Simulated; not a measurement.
This script drives the program, Python API.

`c2h4ose_bde.py`:
```python
"""Cost of removing each kind of hydrogen from C2H4OSe, fragments frozen."""

import dft

BASIS_SET = "def2-TZVP"
FUNCTIONAL = "B3LYP"


def single_point(molecule, charge=0, unpaired=0):
    calc = molecule.calculation().basis(gaussian=BASIS_SET).functional(FUNCTIONAL)
    if charge:
        calc = calc.charge(charge)
    if unpaired:
        calc = calc.spin("collinear", total=unpaired)
    report = calc.run(threads=1, pin="off").report
    if report["published_state_doubts"]:
        print("  doubts:", report["published_state_doubts"])
    return report["free_energy_ev"]

def without(molecule, index):
    rest = dft.Crystal.molecule()
    for i, site in enumerate(molecule.cartesian_sites):
        if i != index:
            rest = rest.atom(site.symbol, site.position_ang)
    return rest

mol = (
    dft.Crystal.molecule()
    .atom("C", (-0.4241, 0.8588, -0.2192))
    .atom("O", (0.5254, 0.4712, 0.6491))
    .atom("C", (0.4684, -0.8753, 0.2637))
    .atom("Se", (-0.8102, -0.7798, -1.0743))
    .atom("H", (-0.0649, 1.6281, -0.9792))
    .atom("H", (-1.3435, 1.3217, 0.3277))
    .atom("H", (1.5028, -1.1837, -0.1518))
    .atom("H", (0.2381, -1.4982, 1.1282))
)

whole = single_point(mol, 0)
hydrogen = single_point(dft.Crystal.molecule().atom("H", (0, 0, 0)), 0, 1)
print(f"E(molecule) = {whole:.5f} eV, E(H) = {hydrogen:.5f} eV")
for index in [7]:
    radical = single_point(without(mol, index), 0, 1)
    print(f"H{index}: homolysis {23.060548 * (radical + hydrogen - whole):.1f} kcal/mol")
    anion = single_point(without(mol, index), -1)
    print(f"H{index}: loss of a proton {23.060548 * (anion - whole):.1f} kcal/mol")
```

It is started by `python c2h4ose_bde.py`. How long does it take on 1 thread of Arm Neoverse V1, on a shared host, and how much memory does it need?

It took about 23 s, with a peak of 0.48 GiB, for 4 runs of the engine.

Running `python c2h4ose_bde.py` prints:
```text
E(molecule) = -69536.30805 eV, E(H) = -13.66431 eV
H7: homolysis 96.6 kcal/mol
H7: loss of a proton 414.3 kcal/mol
```

Notes:
- Total energies depend on the basis set; only differences at equal settings carry meaning.
- The geometry is a force-field or estimated start, not a minimum of this method, and the basis set is short of its limit. All parts are taken at fixed geometry, without zero-point energy.
- b3lyp holds the VWN-RPA fit, as in Gaussian; the form of ORCA and Turbomole is b3lyp5.
- The spin-orbit lowering of heavy atoms is left out.
- Anions want diffuse functions, which this basis lacks.
